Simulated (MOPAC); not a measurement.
# A workflow on CH5FGeO (SMILES FC[O][GeH3])

Wanted: a geometry optimisation (singlet CH5FGeO, PM3), then the harmonic vibrations (singlet CH5FGeO, PM3), then the charge distribution (singlet CH5FGeO, PM3), then a single-point energy (triplet CH5FGeO, PM3), then a geometry optimisation (triplet CH5FGeO, PM3) of CH5FGeO. 

Program for the calculation: MOPAC 23.2.5.

7 further runs of the same task are left out: 3 that didn't finish, 4 set aside as unsound or not needed.

## Step 1: Starting point

The species is CH5FGeO (9 atoms), meant as a singlet with charge 0. SMILES: `FC[O][GeH3]`. Geometry: a GFN2-xTB relaxation, a rough one for these elements and not checked as a minimum. This is one conformer, not always the lowest. The run starts from this shape.

Bond lengths: F1–C2 1.383 Å, C2–O3 1.360 Å, O3–Ge4 1.787 Å, C2–H5 1.099 Å, C2–H6 1.100 Å, Ge4–H7 1.498 Å, Ge4–H8 1.488 Å, Ge4–H9 1.499 Å. Some angles: F1–C2–O3 110.3°, C2–O3–Ge4 119.7°, F1–C2–H5 106.3°, F1–C2–H6 106.2°, O3–C2–H5 111.5°, O3–C2–H6 111.6°, O3–Ge4–H7 108.8°, O3–Ge4–H8 98.0°, O3–Ge4–H9 108.8°, H5–C2–H6 110.6°.

## Step 2: A structure relaxation at PM3 (run 1)

The input, run.mop:

```
BFGS GNORM=0.05 PRECISE CYCLES=300 PM3 AUX(PRECISION=6) T=10M THREADS=1
CH5FGeO, PM3

F     0.000000  0    0.000000  0    0.000000  0   0   0   0
C     1.382849  1    0.000000  0    0.000000  0   1   0   0
O     1.359818  1  110.334170  1    0.000000  0   2   1   0
Ge    1.786633  1  119.741320  1   -1.721650  1   3   2   1
H     1.099446  1  111.500180  1 -119.632650  1   2   3   4
H     1.099645  1  110.551700  1 -114.870760  1   2   5   1
H     1.497956  1  108.784530  1   61.079650  1   4   3   2
H     1.487944  1  114.293340  1 -108.318440  1   4   7   3
H     1.498566  1  114.286060  1 -114.808970  1   4   8   3
```

Started as:

```console
$ mopac run.mop
```

run.out:

```text
MOPAC v23.2.5
PM3 CALCULATION RESULTS

 *  PM3        - The PM3 Hamiltonian to be used
 *  PRECISE    - TIGHTER CRITERIA TO BE USED
 *  BFGS       - USE THE BFGS GEOMETRY OPTIMIZER
 *  THREADS=1  - MULTI-THREADING NOT USED
 *  CYCLES=    - DO A MAXIMUM OF 300 STEPS
 *  GNORM      - EXIT WHEN GRADIENT NORM DROPS BELOW 0.050
 *  AUX        - OUTPUT AUXILIARY INFORMATION
BFGS GNORM=0.05 PRECISE CYCLES=300 PM3 AUX(PRECISION=6) T=10M THREADS=1
 CH5FGeO, PM3

  ATOM    CHEMICAL      BOND LENGTH      BOND ANGLE     TWIST ANGLE
 NUMBER    SYMBOL       (ANGSTROMS)      (DEGREES)       (DEGREES)
   (I)                     NA:I           NB:NA:I       NC:NB:NA:I       NA    NB    NC
     1       F          0.00000000       0.0000000       0.0000000        0     0     0
     2       C          1.38284900  *    0.0000000       0.0000000        1     0     0
     3       O          1.35981800  *  110.3341700  *    0.0000000        2     1     0
     4      Ge          1.78663300  *  119.7413200  *   -1.7216500  *     3     2     1
     5       H          1.09944600  *  111.5001800  * -119.6326500  *     2     3     4
     6       H          1.09964500  *  110.5517000  * -114.8707600  *     2     5     1
     7       H          1.49795600  *  108.7845300  *   61.0796500  *     4     3     2
     8       H          1.48794400  *  114.2933400  * -108.3184400  *     4     7     3
     9       H          1.49856600  *  114.2860600  * -114.8089700  *     4     8     3

          CARTESIAN COORDINATES

    NO.       ATOM           X           Y           Z

     1         F          0.0000      0.0000      0.0000
     2         C          1.3828      0.0000      0.0000
     3         O          1.8554      1.2751      0.0000
     4        Ge          0.7094      2.6450     -0.0466
     5         H          1.6918     -0.5442      0.9039
     6         H          1.6900     -0.5465     -0.9035
     7         H         -0.1607      2.5876      1.1713
     8         H          1.7069      3.7490     -0.0348
     9         H         -0.0970      2.5563     -1.3066

           Empirical Formula: C H5 O F Ge  =     9 atoms

      MOLECULAR POINT GROUP   :   Cs

      RHF CALCULATION, NO. OF DOUBLY OCCUPIED LEVELS = 13

          Geometry optimization using BFGS
 CYCLE:     1 TIME:   0.008 TIME LEFT: 10.00M  GRAD.:    25.745 HEAT: -82.23991
 CYCLE:     2 TIME:   0.008 TIME LEFT: 10.00M  GRAD.:    17.627 HEAT: -82.36227
 CYCLE:     3 TIME:   0.008 TIME LEFT: 10.00M  GRAD.:     1.897 HEAT: -82.55770
 CYCLE:     4 TIME:   0.000 TIME LEFT: 10.00M  GRAD.:     1.858 HEAT: -82.55836
 CYCLE:     5 TIME:   0.000 TIME LEFT: 10.00M  GRAD.:     0.378 HEAT: -82.56558
 CYCLE:     6 TIME:   0.000 TIME LEFT: 10.00M  GRAD.:     0.384 HEAT: -82.56583
 CYCLE:     7 TIME:   0.000 TIME LEFT: 10.00M  GRAD.:     0.186 HEAT: -82.56620
 CYCLE:     8 TIME:   0.008 TIME LEFT: 10.00M  GRAD.:     0.224 HEAT: -82.56633
 CYCLE:     9 TIME:   0.000 TIME LEFT: 10.00M  GRAD.:     0.154 HEAT: -82.56649
 CYCLE:    10 TIME:   0.000 TIME LEFT: 10.00M  GRAD.:     0.258 HEAT: -82.56681
 CYCLE:    11 TIME:   0.000 TIME LEFT: 10.00M  GRAD.:     1.432 HEAT: -82.56912
 CYCLE:    12 TIME:   0.008 TIME LEFT: 10.00M  GRAD.:     1.494 HEAT: -82.56973
 CYCLE:    13 TIME:   0.000 TIME LEFT: 10.00M  GRAD.:     2.907 HEAT: -82.57116
 CYCLE:    14 TIME:   0.000 TIME LEFT: 10.00M  GRAD.:     3.088 HEAT: -82.57227
 CYCLE:    15 TIME:   0.008 TIME LEFT: 10.00M  GRAD.:     3.423 HEAT: -82.57316
 CYCLE:    16 TIME:   0.008 TIME LEFT: 10.00M  GRAD.:     4.386 HEAT: -82.57675
 CYCLE:    17 TIME:   0.000 TIME LEFT: 10.00M  GRAD.:     4.671 HEAT: -82.57791
 CYCLE:    18 TIME:   0.000 TIME LEFT: 10.00M  GRAD.:     3.361 HEAT: -82.57902
 CYCLE:    19 TIME:   0.008 TIME LEFT: 10.00M  GRAD.:     3.805 HEAT: -82.57914
 CYCLE:    20 TIME:   0.000 TIME LEFT: 10.00M  GRAD.:     3.851 HEAT: -82.57951
 CYCLE:    21 TIME:   0.000 TIME LEFT: 10.00M  GRAD.:     3.746 HEAT: -82.57990
 CYCLE:    22 TIME:   0.000 TIME LEFT: 10.00M  GRAD.:     5.001 HEAT: -82.59821
 CYCLE:    23 TIME:   0.008 TIME LEFT: 10.00M  GRAD.:     5.028 HEAT: -82.59862
 CYCLE:    24 TIME:   0.000 TIME LEFT: 10.00M  GRAD.:     4.152 HEAT: -82.62469
 CYCLE:    25 TIME:   0.000 TIME LEFT: 10.00M  GRAD.:     3.743 HEAT: -82.62479
 CYCLE:    26 TIME:   0.008 TIME LEFT: 10.00M  GRAD.:     6.207 HEAT: -82.63181
 CYCLE:    27 TIME:   0.000 TIME LEFT: 10.00M  GRAD.:     8.513 HEAT: -82.70449
 CYCLE:    28 TIME:   0.008 TIME LEFT: 10.00M  GRAD.:    14.260 HEAT: -82.73299
 CYCLE:    29 TIME:   0.000 TIME LEFT: 10.00M  GRAD.:     9.843 HEAT: -82.84973
 CYCLE:    30 TIME:   0.008 TIME LEFT: 10.00M  GRAD.:    14.594 HEAT: -83.19452
 CYCLE:    31 TIME:   0.000 TIME LEFT: 10.00M  GRAD.:     7.238 HEAT: -83.42469
 CYCLE:    32 TIME:   0.000 TIME LEFT: 10.00M  GRAD.:     1.537 HEAT: -83.54227
 CYCLE:    33 TIME:   0.008 TIME LEFT: 10.00M  GRAD.:     1.534 HEAT: -83.55086
 CYCLE:    34 TIME:   0.000 TIME LEFT: 10.00M  GRAD.:     0.390 HEAT: -83.55580
 CYCLE:    35 TIME:   0.000 TIME LEFT: 10.00M  GRAD.:     0.135 HEAT: -83.55610
 CYCLE:    36 TIME:   0.000 TIME LEFT: 10.00M  GRAD.:     0.078 HEAT: -83.55614
 TEST ON GRADIENT SATISFIED
PETERS TEST SATISFIED

 -------------------------------------------------------------------------------
 BFGS GNORM=0.05 PRECISE CYCLES=300 PM3 AUX(PRECISION=6) T=10M THREADS=1
 CH5FGeO, PM3

     PETERS TEST WAS SATISFIED IN BFGS OPTIMIZATION
     SCF FIELD WAS ACHIEVED

                              PM3 CALCULATION

          FINAL HEAT OF FORMATION =        -83.55615 KCAL/MOL =    -349.59894 KJ/MOL

          COSMO AREA              =        112.35 SQUARE ANGSTROMS
          COSMO VOLUME            =        101.20 CUBIC ANGSTROMS

          GRADIENT NORM           =          0.03497          =       0.01166 PER ATOM
          IONIZATION POTENTIAL    =         10.702904 EV
          HOMO LUMO ENERGIES (EV) =        -10.703  0.109
          NO. OF FILLED LEVELS    =         13
          MOLECULAR WEIGHT        =        124.6383         POINT GROUP:  C1

          MOLECULAR DIMENSIONS (Angstroms)

            Atom       Atom       Distance
            H     8    H     5     4.66847
            H     7    H     6     2.91235
            H     9    O     3     2.28668

          SCF CALCULATIONS        =         83

          WALL-CLOCK TIME         =      0.117 SECONDS
          COMPUTATION TIME        =      0.098 SECONDS

  ATOM    CHEMICAL      BOND LENGTH      BOND ANGLE     TWIST ANGLE
 NUMBER    SYMBOL       (ANGSTROMS)      (DEGREES)       (DEGREES)
   (I)                     NA:I           NB:NA:I       NC:NB:NA:I       NA    NB    NC
     1       F          0.00000000       0.0000000       0.0000000        0     0     0
     2       C          1.35658441  *    0.0000000       0.0000000        1     0     0
     3       O          1.37104974  *  103.8126726  *    0.0000000        2     1     0
     4      Ge          1.81761252  *  111.5844744  *  -44.5517200  *     3     2     1
     5       H          1.10038460  *  108.0244186  * -162.4407933  *     2     3     4
     6       H          1.10357584  *  111.2021604  * -121.1820081  *     2     5     1
     7       H          1.51614926  *  113.8794776  *   84.1322880  *     4     3     2
     8       H          1.51852908  *  106.9523032  * -116.8315738  *     4     7     3
     9       H          1.51460034  *  107.4190781  * -122.8739453  *     4     8     3

                             CARTESIAN COORDINATES

   1    F        0.000000000     0.000000000     0.000000000
   2    C        1.356584415     0.000000000     0.000000000
   3    O        1.683920134     1.331401034     0.000000000
   4   Ge        0.673955831     2.268270948    -1.185732742
   5    H        1.750597601    -0.447494350     0.924850632
   6    H        1.711059996    -0.546962528    -0.890538421
   7    H       -0.674161196     2.696508306    -0.639928901
   8    H        1.451538861     3.536581559    -1.490172240
   9    H        0.430192769     1.559002366    -2.501609577

           Empirical Formula: C H5 O F Ge  =     9 atoms

      MOLECULAR POINT GROUP   :   C1

                  EIGENVALUES
 -37.37662 -28.05183 -20.62624 -18.63185 -18.39930 -17.64530 -16.15210 -14.52335
 -14.42933 -12.98050 -12.15859 -11.71188 -10.70290   0.10885   0.29517   0.43340
   2.78103   2.85727   3.88445   4.26783   5.12666

              NET ATOMIC CHARGES AND DIPOLE CONTRIBUTIONS

  ATOM NO.   TYPE          CHARGE      No. of ELECS.   s-Pop       p-Pop
    1          F          -0.171578        7.1716     1.78545     5.38613
    2          C           0.228273        3.7717     1.13678     2.63495
    3          O          -0.436719        6.4367     1.82871     4.60801
    4         Ge           0.464601        3.5354     0.71179     2.82361
    5          H           0.050443        0.9496     0.94956
    6          H           0.023487        0.9765     0.97651
    7          H          -0.055125        1.0551     1.05512
    8          H          -0.041793        1.0418     1.04179
    9          H          -0.061591        1.0616     1.06159
 DIPOLE           X         Y         Z       TOTAL
 POINT-CHG.    -0.164     0.214    -1.314     1.341
 HYBRID         0.216    -0.362     0.052     0.425
 SUM            0.052    -0.148    -1.262     1.272

          ATOMIC ORBITAL ELECTRON POPULATIONS

     Atom    s        px        py        pz
    1  F   1.78545   1.43678   1.96559   1.98376
    2  C   1.13678   0.78853   0.86753   0.97888
    3  O   1.82871   1.71169   1.19372   1.70260
    4 Ge   0.71179   0.96254   0.96247   0.89860
    5  H   0.94956
    6  H   0.97651
    7  H   1.05512
    8  H   1.04179
    9  H   1.06159

 *                    *
 * JOB ENDED NORMALLY *
 *                    *

 TOTAL JOB TIME:             0.12 SECONDS

 == MOPAC DONE ==
```

It took 0.14 s on 1 thread of Arm Neoverse V1, shared host.

Step by step:

```tsv
step	energy from the first frame kept (eV)
0	0.0000
2	-0.0138
4	-0.0141
6	-0.0141
8	-0.0142
10	-0.0143
12	-0.0144
14	-0.0145
16	-0.0147
18	-0.0147
20	-0.0147
22	-0.0156
24	-0.0167
26	-0.0201
28	-0.0264
30	-0.0514
32	-0.0568
34	-0.0571
35	-0.0571
```

After the run. Bond lengths: F1–C2 1.357 Å, C2–O3 1.371 Å, O3–Ge4 1.818 Å, C2–H5 1.100 Å, C2–H6 1.104 Å, Ge4–H7 1.516 Å, Ge4–H8 1.519 Å, Ge4–H9 1.515 Å. Some angles: F1–C2–O3 103.8°, C2–O3–Ge4 111.6°, F1–C2–H5 111.0°, F1–C2–H6 108.7°, O3–C2–H5 108.0°, O3–C2–H6 113.9°, O3–Ge4–H7 113.9°, O3–Ge4–H8 106.1°, O3–Ge4–H9 114.5°, H5–C2–H6 111.2°.

## Step 3: Vibrational wavenumbers at PM3 (run 2)

The input, run.mop:

```
PM3 SINGLET FORCE THERMO AUX(PRECISION=9) THREADS=1
frequencies of CH5FGeO

F      0.000000 1     0.000000 1     0.000000 1
C      1.356584 1     0.000000 1     0.000000 1
O      1.683920 1     1.331401 1     0.000000 1
Ge     0.673956 1     2.268271 1    -1.185733 1
H      1.750598 1    -0.447494 1     0.924851 1
H      1.711060 1    -0.546963 1    -0.890538 1
H     -0.674161 1     2.696508 1    -0.639929 1
H      1.451539 1     3.536582 1    -1.490172 1
H      0.430193 1     1.559002 1    -2.501610 1
```

Started as:

```console
$ mopac run.mop
```

run.out, cut to the lines that bear on the results:

```text
MOPAC v23.2.5
PM3 CALCULATION RESULTS
[...]
           Empirical Formula: C H5 O F Ge  =     9 atoms
      MOLECULAR POINT GROUP   :   C1
[...]
 DIPOLE           X         Y         Z       TOTAL
 POINT-CHG.    -0.164     0.214    -1.314     1.341
 HYBRID         0.216    -0.362     0.052     0.425
 SUM            0.052    -0.148    -1.262     1.272
          GRADIENT NORM =   0.05098
[...]
          ZERO POINT ENERGY      34.196 KCAL/MOL
[...]
 FREQUENCY           110.99         Ge4 -- H 9         +14.7% (257.8%)      0.8%
[...]
 FREQUENCY           144.93         C 2 -- O 3         +21.3% (346.7%)      0.0%
[...]
 FREQUENCY          1914.73         Ge4 -- H 8         +61.2% ( 79.3%)     99.9%
[...]
 FREQUENCY          1995.53         Ge4 -- H 8         +39.0% ( 60.4%)     99.6%
[...]
 FREQUENCY          2908.46         C 2 -- H 6         +93.7% ( 99.4%)     99.7%
[...]
 FREQUENCY          2962.28         C 2 -- H 5         +94.6% ( 99.0%)    100.0%
[...]
           FORCE CONSTANT IN CARTESIAN COORDINATES (Millidynes/A)
    ATOM   CHEMICAL       X               Y               Z
   NUMBER   SYMBOL  FORCE CONSTANT  FORCE CONSTANT  FORCE CONSTANT
      1       F        9.297129        1.255169        0.595830
      2       C       11.159103       10.058742        8.503878
      3       O        3.136645        8.295213        2.764886
      4      Ge        4.021062        4.680033        4.426561
      5       H        1.058923        1.298100        3.688625
      6       H        0.987783        1.529956        3.364004
      7       H        1.781819        0.381051        0.470320
      8       H        0.729206        1.622762        0.288217
      9       H        0.250962        0.645151        1.721969
[...]
 * JOB ENDED NORMALLY *
[...]
```

Run time: 0.24 s. Hardware: 1 thread of Arm Neoverse V1, shared host.

(Continued in part 2 of 2.)
